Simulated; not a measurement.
# ZrSnO4: the cell at several levels of theory, part 2 of 3

The system is ZrSnO4 in the rutile host structure, a generated structure that needn't be the ground state.

Plane waves. Earlier steps stand in the parts before.

## 3. Relaxing with r2SCAN

The cell of step 2 is the starting point.

Input file input.yaml:

```yaml
crystal:
  lattice:
    - [3.4698346106, -3.436961002, 0.0]
    - [3.4698346106, 3.436961002, 0.0]
    - [0.0, 0.0, 3.2383482166]
  atoms:
    - { symbol: Zr, position: [0.5, 0.5, 0.5] }
    - { symbol: Sn, position: [0.0, 0.0, 0.0] }
    - { symbol: O, position: [0.1934050951, 0.1934050951, 0.5] }
    - { symbol: O, position: [0.8065949049, 0.8065949049, 0.5] }
    - { symbol: O, position: [0.6947968201, 0.3052031799, 0.0] }
    - { symbol: O, position: [0.3052031799, 0.6947968201, 0.0] }
kpoints:
  mp_grid: { grid: [6, 6, 8] }
hamiltonian:
  xc: r2scan
scf:
  occupations: { method: fermi_dirac, width: 0.02 }
relax:
  f_tol: 0.005
  cell: {}
```

On the command line:

```bash
dft run input.yaml --threads 2 --pin off --max-ram 29491MiB --backend cpu --events-out ev --progress --plain --runs-dir out
```

Standard output:

```text
Engine: dft, x86_64-unknown-linux-gnu
Pseudopotentials: kind: paw
Pseudopotential: Zr, paw, valence charge 12, recommended cutoff 500 eV (meta_gga), Zr.paw
Pseudopotential: Sn, paw, valence charge 14, recommended cutoff 500 eV (meta_gga), Sn.paw
Pseudopotential: O, paw, valence charge 6, recommended cutoff 500 eV (meta_gga), O.paw
Functional definition: r2SCAN
  parameter k0 = 0.174
  parameter k1 = 0.065
  parameter a1 = 4.9479
  exchange = r2scan_x(k0 = k0, k1 = k1, a1 = a1)
  correlation = r2scan_c
Crystal: 6 atoms, lattice volume = 77.239 Å³
Basis set: ecut = 500 eV, 1947 PW (Γ), exchange–correlation on 144×144×96 points (64 copies of the dense FFT grid, shifted against one another)
Bands: 31, of which v1, the nominal top of the filled ones, is band 25 counted from 1 (24 counted from 0)
Symmetry: 8 space group operations
Space group: Cmmm (ITA 65), of the structure as read, at distance tolerance 4.3e-5 Å
k-points: 65 of 288
Non-local potential: Zr, projectors of the file, l = 0: 3, l = 1: 2, l = 2: 2, l = 3: 2
Non-local potential: Sn, projectors of the file, l = 0: 2, l = 1: 2, l = 2: 2, l = 3: 2
Non-local potential: O, projectors of the file, l = 0: 2, l = 1: 2, l = 2: 1
PAW form: soft (Blöchl's): semilocal exchange-correlation on the pseudo side does not see the compensation charge
PAW frozen core: Zr, regenerated for the run's functional (the file was generated under x = pbe(κ = 0.804, μ = 0.2195149727645171), c = pbe(β = 0.06672455060314922))
PAW frozen core: Sn, regenerated for the run's functional (the file was generated under x = pbe(κ = 0.804, μ = 0.2195149727645171), c = pbe(β = 0.06672455060314922))
PAW frozen core: O, regenerated for the run's functional (the file was generated under x = pbe(κ = 0.804, μ = 0.2195149727645171), c = pbe(β = 0.06672455060314922))
PAW one-centre angular grid: Zr, 590 points (default); XC on 160 Gauss nodes
PAW one-centre angular grid: Sn, 590 points (default); XC on 249 of its mesh's 2787 points in the sphere
PAW one-centre angular grid: O, 302 points (default); XC on 160 Gauss nodes
Initial density: superposition of atomic densities (neutral atoms: chi_scale 0, normalization atom), corrected by the library's trained network
Initial wavefunctions: pseudopotential atomic-orbital guess
Functional: x = r2scan, c = r2scan; τ floored in thin density (d = 2e-4 eV/Å³)
SCF iter   1: F=—  HF=-12514.077271 eV  |F-HF|=—  |Δ(HF+E_count)|=         —  Δρ=1.21e-2  dr2=1.26e-1  dr2_τ=2.92e-1  ethr=1.77e-3  ⟨swp⟩=6.1  Hψ=8469  notcnv=0
preconditioner: auto → Resta (q_TF=auto, 2.538 Å⁻¹)  ε∞=3.5  [insulator: Δε(μ)=2.798 eV  Ē_g=18.427 eV  σ=0.020 eV  W_gap=1.00  n_scr=18 (ndim 8)  ℏωp=29.3 eV  f_vac=0.033  D(μ)=0.00/eV (n_scr^D=0)  ε∞_Penn≈3.5]
SCF iter   2: F=—  HF=-12514.154515 eV  |F-HF|=—  |Δ(HF+E_count)|=   7.72e-2  Δρ=6.28e-3  dr2=1.54e-2  dr2_τ=4.05e-3  ethr=2.51e-4  ⟨swp⟩=2.1  Hψ=3810  notcnv=0  defer=120
SCF iter   3: F=—  HF=-12514.153360 eV  |F-HF|=—  |Δ(HF+E_count)|=   1.15e-3  Δρ=2.42e-3  dr2=3.14e-3  dr2_τ=2.91e-4  ethr=3.08e-5  ⟨swp⟩=2.1  Hψ=3790  notcnv=0  defer=55
automatic band count: iteration 3 solves 30 bands in place of 31: the levels show a gap, and the empty bands left out lie too high to hold charge; the band table lists the bands solved (type scf.n_extra_bands for more)
SCF iter   4: F=—  HF=-12514.153113 eV  |F-HF|=—  |Δ(HF+E_count)|=   2.47e-4  Δρ=6.44e-4  dr2=2.66e-4  dr2_τ=4.93e-5  ethr=6.28e-6  ⟨swp⟩=2.0  Hψ=3017  notcnv=0  defer=55
SCF iter   5: F=—  HF=-12514.153091 eV  |F-HF|=—  |Δ(HF+E_count)|=   2.22e-5  Δρ=2.22e-4  dr2=3.19e-5  dr2_τ=5.70e-6  ethr=5.32e-7  ⟨swp⟩=2.0  Hψ=2863  notcnv=0  defer=55
SCF iter   6: F=—  HF=-12514.153095 eV  |F-HF|=—  |Δ(HF+E_count)|=   3.82e-6  Δρ=6.01e-5  dr2=3.09e-6  dr2_τ=2.14e-7  ethr=6.38e-8  ⟨swp⟩=2.0  Hψ=2657  notcnv=0  defer=55
SCF iter   7: F=—  HF=-12514.153096 eV  |F-HF|=—  |Δ(HF+E_count)|=   7.13e-7  Δρ=1.37e-5  dr2=1.84e-7  dr2_τ=8.71e-9  ethr=6.19e-9  ⟨swp⟩=2.0  Hψ=3304  notcnv=0  defer=55
SCF iter   8: F=-12514.153096 eV  HF=-12514.153096 eV  |F-HF|=2.38e-9  |Δ(HF+E_count)|=   7.28e-9  Δρ=3.16e-6  dr2=8.32e-9  dr2_τ=5.03e-10  ethr=2.00e-10  ⟨swp⟩=4.9  Hψ=6829  notcnv=0
SCF 1 converged in 8 iterations: F = -12514.153096 eV  dr2 = 8.32e-9
relax step   1: F+E_penalty+E_count = -12514.15309575 eV  Δ(F+E_penalty+E_count) = +0.000e0 eV  max|allowed force component| = 2.880e-1 eV/Å  Δτ_max = 0.0000 Å  P = -5.338 GPa  Ω = 77.239 Å³  (8 SCF iters, dr2 threshold 1.00e-7 eV, accepted)
Crystal: 6 atoms, lattice volume = 74.900 Å³
Basis set: ecut = 500 eV, 1931 PW (Γ), exchange–correlation on 144×144×96 points (64 copies of the dense FFT grid, shifted against one another)
Initial density: handed on by an earlier stage of this run
Initial wavefunctions: those handed on with the density
iter 1 solved again at ethr=3.18e-5 eV; its pass at ethr=3.10e-3 eV (dr2=1.59e-2 eV) is discarded
SCF iter   1: F=—  HF=-12514.166791 eV  |F-HF|=—  |Δ(HF+E_count)|=         —  Δρ=4.90e-3  dr2=1.56e-2  dr2_τ=5.12e-2  ethr=3.18e-5  ⟨swp⟩=2.0  Hψ=11385  notcnv=0
automatic band count: iteration 1 solves 29 bands in place of 31: the levels show a gap, and the empty bands left out lie too high to hold charge; the band table lists the bands solved (type scf.n_extra_bands for more)
preconditioner: auto → Resta (q_TF=auto, 2.551 Å⁻¹)  ε∞=3.9  [insulator: Δε(μ)=2.869 eV  Ē_g=17.443 eV  σ=0.020 eV  W_gap=1.00  n_scr=18 (ndim 8)  ℏωp=29.7 eV  f_vac=0.021  D(μ)=0.00/eV (n_scr^D=0)  ε∞_Penn≈3.9]
SCF iter   2: F=—  HF=-12514.194716 eV  |F-HF|=—  |Δ(HF+E_count)|=   2.79e-2  Δρ=1.88e-3  dr2=2.91e-3  dr2_τ=2.22e-4  ethr=3.13e-5  ⟨swp⟩=2.0  Hψ=3188  notcnv=0
SCF iter   3: F=—  HF=-12514.194415 eV  |F-HF|=—  |Δ(HF+E_count)|=   3.01e-4  Δρ=6.20e-4  dr2=3.02e-4  dr2_τ=2.80e-5  ethr=5.82e-6  ⟨swp⟩=2.0  Hψ=2856  notcnv=0
SCF iter   4: F=—  HF=-12514.194416 eV  |F-HF|=—  |Δ(HF+E_count)|=   8.13e-7  Δρ=1.47e-4  dr2=2.02e-5  dr2_τ=1.56e-6  ethr=6.04e-7  ⟨swp⟩=2.7  Hψ=3408  notcnv=0
SCF iter   5: F=—  HF=-12514.194419 eV  |F-HF|=—  |Δ(HF+E_count)|=   3.30e-6  Δρ=9.01e-5  dr2=4.86e-6  dr2_τ=6.59e-7  ethr=4.04e-8  ⟨swp⟩=2.0  Hψ=3040  notcnv=0
SCF iter   6: F=-12514.194418 eV  HF=-12514.194418 eV  |F-HF|=3.82e-8  |Δ(HF+E_count)|=   9.30e-7  Δρ=2.47e-5  dr2=3.80e-7  dr2_τ=3.89e-8  ethr=1.20e-9  ⟨swp⟩=4.0  Hψ=8363  notcnv=0
SCF 2 converged in 6 iterations: F = -12514.194418 eV  dr2 = 3.80e-7
relax step   2: F+E_penalty+E_count = -12514.19441841 eV  Δ(F+E_penalty+E_count) = -4.132e-2 eV  max|allowed force component| = 8.940e-2 eV/Å  Δτ_max = 0.0097 Å  P = +0.691 GPa  Ω = 74.900 Å³  energy of the carried Pulay correction = +1.335e-3 eV  (6 SCF iters, dr2 threshold 6.00e-7 eV, accepted)
Crystal: 6 atoms, lattice volume = 75.124 Å³
iter 1 solved again at ethr=6.80e-7 eV; its pass at ethr=3.10e-3 eV (dr2=3.40e-4 eV) is discarded
SCF iter   1: F=—  HF=-12514.194827 eV  |F-HF|=—  |Δ(HF+E_count)|=         —  Δρ=6.91e-4  dr2=3.41e-4  dr2_τ=2.04e-3  ethr=6.80e-7  ⟨swp⟩=2.0  Hψ=11184  notcnv=0
automatic band count: iteration 1 solves 29 bands in place of 31: the levels show a gap, and the empty bands left out lie too high to hold charge; the band table lists the bands solved (type scf.n_extra_bands for more)
preconditioner: auto → Resta (q_TF=auto, 2.549 Å⁻¹)  ε∞=3.9  [insulator: Δε(μ)=2.841 eV  Ē_g=17.408 eV  σ=0.020 eV  W_gap=1.00  n_scr=18 (ndim 8)  ℏωp=29.7 eV  f_vac=0.028  D(μ)=0.00/eV (n_scr^D=0)  ε∞_Penn≈3.9]
SCF iter   2: F=—  HF=-12514.195188 eV  |F-HF|=—  |Δ(HF+E_count)|=   3.62e-4  Δρ=3.30e-4  dr2=8.83e-5  dr2_τ=4.19e-6  ethr=6.80e-7  ⟨swp⟩=2.0  Hψ=2926  notcnv=0
SCF iter   3: F=—  HF=-12514.195175 eV  |F-HF|=—  |Δ(HF+E_count)|=   1.37e-5  Δρ=1.15e-4  dr2=7.56e-6  dr2_τ=1.36e-6  ethr=1.77e-7  ⟨swp⟩=2.0  Hψ=2746  notcnv=0
SCF iter   4: F=—  HF=-12514.195175 eV  |F-HF|=—  |Δ(HF+E_count)|=   3.47e-7  Δρ=4.47e-5  dr2=1.54e-6  dr2_τ=2.17e-7  ethr=1.51e-8  ⟨swp⟩=2.0  Hψ=2860  notcnv=0
SCF iter   5: F=-12514.195175 eV  HF=-12514.195175 eV  |F-HF|=1.49e-9  |Δ(HF+E_count)|=   2.63e-8  Δρ=1.54e-5  dr2=1.62e-7  dr2_τ=2.15e-8  ethr=1.20e-9  ⟨swp⟩=5.0  Hψ=7307  notcnv=0
SCF 3 converged in 5 iterations: F = -12514.195175 eV  dr2 = 1.62e-7
relax step   3: F+E_penalty+E_count = -12514.19517496 eV  Δ(F+E_penalty+E_count) = -7.566e-4 eV  max|allowed force component| = 8.286e-3 eV/Å  Δτ_max = 0.0032 Å  P = +0.025 GPa  Ω = 75.124 Å³  energy of the carried Pulay correction = +1.205e-3 eV  (5 SCF iters, dr2 threshold 6.00e-7 eV, accepted)
Crystal: 6 atoms, lattice volume = 75.135 Å³
iter 1 solved again at ethr=2.42e-8 eV; its pass at ethr=3.10e-3 eV (dr2=1.21e-5 eV) is discarded
SCF iter   1: F=—  HF=-12514.195279 eV  |F-HF|=—  |Δ(HF+E_count)|=         —  Δρ=1.60e-4  dr2=1.41e-5  dr2_τ=9.28e-5  ethr=2.42e-8  ⟨swp⟩=3.0  Hψ=12091  notcnv=0
automatic band count: iteration 1 solves 29 bands in place of 31: the levels show a gap, and the empty bands left out lie too high to hold charge; the band table lists the bands solved (type scf.n_extra_bands for more)
preconditioner: auto → Resta (q_TF=auto, 2.549 Å⁻¹)  ε∞=3.9  [insulator: Δε(μ)=2.839 eV  Ē_g=17.402 eV  σ=0.020 eV  W_gap=1.00  n_scr=18 (ndim 8)  ℏωp=29.7 eV  f_vac=0.028  D(μ)=0.00/eV (n_scr^D=0)  ε∞_Penn≈3.9]
SCF iter   2: F=—  HF=-12514.195309 eV  |F-HF|=—  |Δ(HF+E_count)|=   2.96e-5  Δρ=9.19e-5  dr2=4.07e-6  dr2_τ=2.82e-7  ethr=2.42e-8  ⟨swp⟩=2.0  Hψ=3510  notcnv=0
SCF iter   3: F=—  HF=-12514.195309 eV  |F-HF|=—  |Δ(HF+E_count)|=   1.12e-7  Δρ=2.92e-5  dr2=4.92e-7  dr2_τ=9.60e-8  ethr=8.15e-9  ⟨swp⟩=2.1  Hψ=2811  notcnv=0
SCF iter   4: F=-12514.195309 eV  HF=-12514.195309 eV  |F-HF|=3.50e-8  |Δ(HF+E_count)|=   7.00e-8  Δρ=1.11e-5  dr2=5.14e-8  dr2_τ=9.10e-9  ethr=6.60e-10  ⟨swp⟩=5.1  Hψ=7051  notcnv=0
SCF 4 converged in 4 iterations: F = -12514.195309 eV  dr2 = 5.14e-8
relax step   4: F+E_penalty+E_count = -12514.19530888 eV  Δ(F+E_penalty+E_count) = -1.339e-4 eV  max|allowed force component| = 1.253e-2 eV/Å  Δτ_max = 0.0006 Å  P = -0.061 GPa  Ω = 75.135 Å³  energy of the carried Pulay correction = +1.199e-3 eV  (4 SCF iters, dr2 threshold 3.30e-7 eV, accepted)
Crystal: 6 atoms, lattice volume = 75.110 Å³
iter 1 solved again at ethr=7.68e-9 eV; its pass at ethr=3.10e-3 eV (dr2=3.84e-6 eV) is discarded
SCF iter   1: F=—  HF=-12514.195340 eV  |F-HF|=—  |Δ(HF+E_count)|=         —  Δρ=8.35e-5  dr2=3.84e-6  dr2_τ=3.21e-5  ethr=7.68e-9  ⟨swp⟩=2.0  Hψ=11024  notcnv=0
automatic band count: iteration 1 solves 29 bands in place of 31: the levels show a gap, and the empty bands left out lie too high to hold charge; the band table lists the bands solved (type scf.n_extra_bands for more)
preconditioner: auto → Resta (q_TF=auto, 2.549 Å⁻¹)  ε∞=3.9  [insulator: Δε(μ)=2.840 eV  Ē_g=17.403 eV  σ=0.020 eV  W_gap=1.00  n_scr=18 (ndim 8)  ℏωp=29.7 eV  f_vac=0.028  D(μ)=0.00/eV (n_scr^D=0)  ε∞_Penn≈3.9]
SCF iter   2: F=—  HF=-12514.195345 eV  |F-HF|=—  |Δ(HF+E_count)|=   5.03e-6  Δρ=4.18e-5  dr2=1.08e-6  dr2_τ=8.03e-8  ethr=7.68e-9  ⟨swp⟩=2.0  Hψ=3367  notcnv=0
SCF iter   3: F=—  HF=-12514.195345 eV  |F-HF|=—  |Δ(HF+E_count)|=   1.33e-7  Δρ=1.63e-5  dr2=1.36e-7  dr2_τ=3.15e-8  ethr=2.17e-9  ⟨swp⟩=2.1  Hψ=2845  notcnv=0
SCF iter   4: F=-12514.195345 eV  HF=-12514.195345 eV  |F-HF|=2.49e-9  |Δ(HF+E_count)|=   2.35e-9  Δρ=5.36e-6  dr2=1.17e-8  dr2_τ=1.76e-9  ethr=4.52e-11  ⟨swp⟩=4.0  Hψ=8653  notcnv=0
SCF 5 converged in 4 iterations: F = -12514.195345 eV  dr2 = 1.17e-8
relax step   5: F+E_penalty+E_count = -12514.19534467 eV  Δ(F+E_penalty+E_count) = -3.579e-5 eV  max|allowed force component| = 4.857e-3 eV/Å  Δτ_max = 0.0004 Å  P = -0.008 GPa  Ω = 75.110 Å³  energy of the carried Pulay correction = +1.214e-3 eV  (4 SCF iters, dr2 threshold 2.26e-8 eV, accepted)
Initial wavefunctions: pseudopotential atomic-orbital guess (no wavefunctions were taken with the density)
iter 1 solved again at ethr=5.99e-8 eV; its pass at ethr=3.10e-3 eV (dr2=2.99e-5 eV) is discarded
SCF iter   1: F=—  HF=-12514.194067 eV  |F-HF|=—  |Δ(HF+E_count)|=         —  Δρ=9.32e-5  dr2=6.34e-7  dr2_τ=3.51e-6  ethr=5.99e-8  ⟨swp⟩=3.6  Hψ=14531  notcnv=0
preconditioner: auto → Resta (q_TF=auto, 2.549 Å⁻¹)  ε∞=3.6  [insulator: Δε(μ)=2.840 eV  Ē_g=18.497 eV  σ=0.020 eV  W_gap=1.00  n_scr=18 (ndim 8)  ℏωp=29.7 eV  f_vac=0.027  D(μ)=0.00/eV (n_scr^D=0)  ε∞_Penn≈3.6]
SCF iter   2: F=—  HF=-12514.194068 eV  |F-HF|=—  |Δ(HF+E_count)|=   5.86e-7  Δρ=4.86e-5  dr2=1.88e-7  dr2_τ=2.22e-7  ethr=1.27e-9  ⟨swp⟩=2.2  Hψ=3031  notcnv=0
SCF iter   3: F=—  HF=-12514.194068 eV  |F-HF|=—  |Δ(HF+E_count)|=   3.34e-7  Δρ=1.02e-5  dr2=5.11e-8  dr2_τ=1.22e-8  ethr=3.76e-10  ⟨swp⟩=2.0  Hψ=3055  notcnv=0
SCF iter   4: F=—  HF=-12514.194068 eV  |F-HF|=—  |Δ(HF+E_count)|=   1.06e-8  Δρ=1.59e-6  dr2=1.46e-9  dr2_τ=1.93e-10  ethr=1.02e-10  ⟨swp⟩=2.0  Hψ=2776  notcnv=0
SCF iter   5: F=-12514.194068 eV  HF=-12514.194068 eV  |F-HF|=1.82e-12  |Δ(HF+E_count)|=  1.16e-10  Δρ=2.96e-7  dr2=3.65e-11  dr2_τ=9.75e-12  ethr=1.00e-12  ⟨swp⟩=4.0  Hψ=9428  notcnv=0
SCF 6 converged in 5 iterations: F = -12514.194068 eV  dr2 = 3.65e-11
relax step   6: F+E_penalty+E_count = -12514.19406823 eV  Δ(F+E_penalty+E_count) = +1.276e-3 eV  max|allowed force component| = 5.021e-3 eV/Å  Δτ_max = 0.0000 Å  P = +0.003 GPa  Ω = 75.110 Å³  stress off target by 2.04e-2 GPa  SCF on the basis re-selected at this cell (its energy is not comparable with the rows above)  (5 SCF iters)
basis re-selected at this cell: Δ(F+E_penalty+E_count) = +1.276e-3 eV, ΔP = +0.011 GPa vs the last step (what re-selecting the basis moved, of the pressure what is left beyond the Pulay correction that the steps carried, after the strain that the cell walked since its last selection, with what the two solves' SCF thresholds leave and, on support functions, any second-order correction that the steps lacked; it is no measure of the basis error at this ecutwfc). This SCF's stress stands 2.04e-2 GPa from its target on what of the cell is left free (relax.cell.stress_tol is 5.00e-2 GPa) and its largest allowed force component is 5.02e-3 eV/Å (relax.f_tol is 5.00e-3 eV/Å): not within both, so this SCF does not close the relaxation
iter 1 solved again at ethr=1.01e-9 eV; its pass at ethr=3.10e-3 eV (dr2=5.04e-7 eV) is discarded
SCF iter   1: F=—  HF=-12514.194070 eV  |F-HF|=—  |Δ(HF+E_count)|=         —  Δρ=3.08e-5  dr2=4.99e-7  dr2_τ=7.43e-6  ethr=1.01e-9  ⟨swp⟩=2.0  Hψ=10189  notcnv=0
automatic band count: iteration 1 solves 29 bands in place of 31: the levels show a gap, and the empty bands left out lie too high to hold charge; the band table lists the bands solved (type scf.n_extra_bands for more)
preconditioner: auto → Resta (q_TF=auto, 2.549 Å⁻¹)  ε∞=3.9  [insulator: Δε(μ)=2.839 eV  Ē_g=17.403 eV  σ=0.020 eV  W_gap=1.00  n_scr=18 (ndim 8)  ℏωp=29.7 eV  f_vac=0.027  D(μ)=0.00/eV (n_scr^D=0)  ε∞_Penn≈3.9]
SCF iter   2: F=—  HF=-12514.194070 eV  |F-HF|=—  |Δ(HF+E_count)|=   6.51e-8  Δρ=1.62e-5  dr2=1.64e-7  dr2_τ=1.08e-8  ethr=9.99e-10  ⟨swp⟩=2.0  Hψ=2912  notcnv=0
SCF iter   3: F=—  HF=-12514.194070 eV  |F-HF|=—  |Δ(HF+E_count)|=   2.81e-8  Δρ=7.33e-6  dr2=2.72e-8  dr2_τ=6.03e-9  ethr=3.28e-10  ⟨swp⟩=2.0  Hψ=2920  notcnv=0
SCF iter   4: F=—  HF=-12514.194070 eV  |F-HF|=—  |Δ(HF+E_count)|=   2.22e-9  Δρ=2.23e-6  dr2=1.63e-9  dr2_τ=2.20e-10  ethr=5.44e-11  ⟨swp⟩=2.0  Hψ=2846  notcnv=0
SCF iter   5: F=-12514.194070 eV  HF=-12514.194070 eV  |F-HF|=9.09e-11  |Δ(HF+E_count)|=  9.44e-10  Δρ=8.15e-7  dr2=2.99e-10  dr2_τ=3.05e-11  ethr=3.15e-12  ⟨swp⟩=4.9  Hψ=6441  notcnv=0
SCF 7 converged in 5 iterations: F = -12514.194070 eV  dr2 = 2.99e-10
relax step   7: F+E_penalty+E_count = -12514.19406990 eV  Δ(F+E_penalty+E_count) = -1.675e-6 eV  max|allowed force component| = 1.451e-4 eV/Å  Δτ_max = 0.0002 Å  P = -0.003 GPa  Ω = 75.110 Å³  (5 SCF iters, dr2 threshold 1.58e-9 eV, accepted)
iter 1 solved again at ethr=5.61e-8 eV; its pass at ethr=3.10e-3 eV (dr2=2.81e-5 eV) is discarded
SCF iter   1: F=—  HF=-12514.194072 eV  |F-HF|=—  |Δ(HF+E_count)|=         —  Δρ=1.00e-6  dr2=5.14e-10  dr2_τ=6.49e-11  ethr=5.61e-8  ⟨swp⟩=3.7  Hψ=14518  notcnv=0
eigensolver tolerance schedule: the retry pair's looser diagonalisation over-reported the residual by 54660.36 of it (diagonalisation noise at 98.46 of the residual, at the tolerance the schedule requests for it); recorded, not acted on — ethr = c·dr2/N_el stays at c = 1.0e-1
preconditioner: auto → Resta (q_TF=auto, 2.549 Å⁻¹)  ε∞=3.6  [insulator: Δε(μ)=2.839 eV  Ē_g=18.497 eV  σ=0.020 eV  W_gap=1.00  n_scr=18 (ndim 8)  ℏωp=29.7 eV  f_vac=0.027  D(μ)=0.00/eV (n_scr^D=0)  ε∞_Penn≈3.6]
SCF iter   2: F=—  HF=-12514.194070 eV  |F-HF|=—  |Δ(HF+E_count)|=   1.63e-6  Δρ=5.94e-7  dr2=1.96e-10  dr2_τ=4.74e-11  ethr=1.03e-12  ⟨swp⟩=4.0  Hψ=5973  notcnv=0
SCF iter   3: F=-12514.194070 eV  HF=-12514.194070 eV  |F-HF|=9.09e-12  |Δ(HF+E_count)|=  2.36e-11  Δρ=3.35e-7  dr2=5.87e-11  dr2_τ=5.30e-12  ethr=1.00e-12  ⟨swp⟩=4.0  Hψ=7448  notcnv=0
SCF 8 converged in 3 iterations: F = -12514.194070 eV  dr2 = 5.87e-11
relax step   8: F+E_penalty+E_count = -12514.19406990 eV  Δ(F+E_penalty+E_count) = -5.639e-11 eV  max|allowed force component| = 1.467e-4 eV/Å  Δτ_max = 0.0000 Å  P = -0.003 GPa  Ω = 75.110 Å³  stress off target by 1.97e-2 GPa  SCF on the basis re-selected at this cell (its energy is not comparable with the rows above)  (3 SCF iters)
basis re-selected at this cell: Δ(F+E_penalty+E_count) = -5.639e-11 eV, ΔP = -0.000 GPa vs the last step (what re-selecting the basis moved, of the pressure what is left beyond the Pulay correction that the steps carried, after the strain that the cell walked since its last selection, with what the two solves' SCF thresholds leave and, on support functions, any second-order correction that the steps lacked; it is no measure of the basis error at this ecutwfc). This SCF's stress stands 1.97e-2 GPa from its target on what of the cell is left free (relax.cell.stress_tol is 5.00e-2 GPa) and its largest allowed force component is 1.47e-4 eV/Å (relax.f_tol is 5.00e-3 eV/Å): within both
SCF converged after 3 iterations
Free energy (F): -12514.194070 eV
Harris-Foulkes:  -12514.194070 eV  (|F-HF|=9.09e-12)
Internal energy: -12514.194070 eV  (E = F + TS)
E sigma→0 (E₀):  -12514.194070 eV
Fermi energy:    10.142226 eV
--- Per-component energies (eV) ---
  E_band       = -231.907697
  E_kinetic    = 1230.447767
  E_local      = -2866.964941  (includes V_loc(G=0)·N_el)
  E_nonlocal   = 234.871131
  E_hartree    = 1235.868955
  E_xc         = -822.627181
  E_vxc        = -736.898154  (∫ρ·V_xc dr)
  E_paw        = -7782.316308  (= ΣΔE_a)
  E_vpaw       = -610.962178  (= ΣTr[D̂ρ^β])
  E_aug_tail   = 0.004137  (compensation charges beyond the density's cutoff)
  E_vtau       = 45.856489  (kinetic-family band-sum trace: ∫τ·v_τ [+ j·A + Jᵃ·Aᵃ] dr)
  E_ewald      = -3743.920444
  E_core_change = 0.442815  (= ΣΔE_core)
  E_smearing   = -0.000000  (= −TS)
  E_closure    = -0.000000  (closes the sum)
  Σ components = -12514.194070   (vs F -12514.194070, Δ=0.00e0)
--- Forces (eV/Å), atoms counted from 1 ---
  atom   1  Zr    -0.00000000     0.00000000     0.00000000
  atom   2  Sn     0.00000000     0.00000000     0.00000000
  atom   3  O     -0.00014667     0.00000000     0.00000000
  atom   4  O      0.00014667     0.00000000     0.00000000
  atom   5  O      0.00000000     0.00006202     0.00000000
  atom   6  O      0.00000000    -0.00006202     0.00000000
  max |Σ_I F_I| component: 1.36e-20 eV/Å
--- Stress (GPa, compression-positive) ---
       -0.019663       0.000000       0.000000
        0.000000       0.003511       0.000000
        0.000000       0.000000       0.008499
  P = ⅓ Tr σ = -0.0026 GPa (-0.026 kbar)
--- Relaxed structure (6 steps of the walk, 6 accepted, 2 SCFs on fresh bases) ---
  F+E_penalty+E_count = -12514.19406990 eV   max|allowed force component| = 1.467e-4 eV/Å   (the final SCF, on the basis selected at the relaxed cell)
  cell:  # Å, volume = 75.1098 Å³
    - [3.433168575979494, -3.3993147354829754, 0.0]
    - [3.433168575979494, 3.3993147354829754, 0.0]
    - [0.0, 0.0, 3.217957279505944]
  atoms:
    - { symbol: Zr, position: [0.5, 0.5, 0.5] }
    - { symbol: Sn, position: [6.509689306548489e-22, 6.509689306548489e-22, 0.0] }
    - { symbol: O, position: [0.19243565423771716, 0.19243565423771716, 0.5] }
    - { symbol: O, position: [0.8075643457622826, 0.8075643457622826, 0.5] }
    - { symbol: O, position: [0.6965230308808288, 0.30347696911917105, 0.0] }
    - { symbol: O, position: [0.30347696911917105, 0.6965230308808288, 0.0] }
```

It took 41 s on 2 threads of AMD EPYC 7R13 (Zen 3), shared host; peak memory 0.77 GiB.

The steps:

| step | energy change (meV/atom) | largest force (eV/Å) | pressure (GPa) | volume (Å³/atom) |
| --- | --- | --- | --- | --- |
| 1 | 0.0 | 0.2880 | -5.34 | 12.873 |
| 2 | -6.9 | 0.0894 | 0.69 | 12.483 |
| 3 | -7.0 | 0.0083 | 0.03 | 12.521 |
| 4 | -7.0 | 0.0125 | -0.06 | 12.523 |
| 5 | -7.0 | 0.0049 | -0.01 | 12.518 |
| 6 | -6.8 | 0.0050 | 0.00 | 12.518 |
| 7 | -6.8 | 0.0001 | 0.00 | 12.518 |
| 8 | -6.8 | 0.0001 | 0.00 | 12.518 |

Step 6 solves the same cell on a plane-wave basis chosen anew, so the energy can jump there without a move.

The table lists every geometry solved, with passes on a fresh basis, whose energies don't compare exactly with the rows above.

|  | before | after | change |
| --- | --- | --- | --- |
| a (Å) | 6.874 | 6.799 | -1.10 % |
| b (Å) | 6.940 | 6.866 | -1.06 % |
| c (Å) | 3.238 | 3.218 | -0.63 % |
| volume (Å³/atom) | 12.873 | 12.518 | -2.76 % |
| shortest distance (Å) | 2.098 | 2.063 | -1.65 % |
| space group | Cmmm | Cmmm | same |

(Continued in part 3 of 3.)
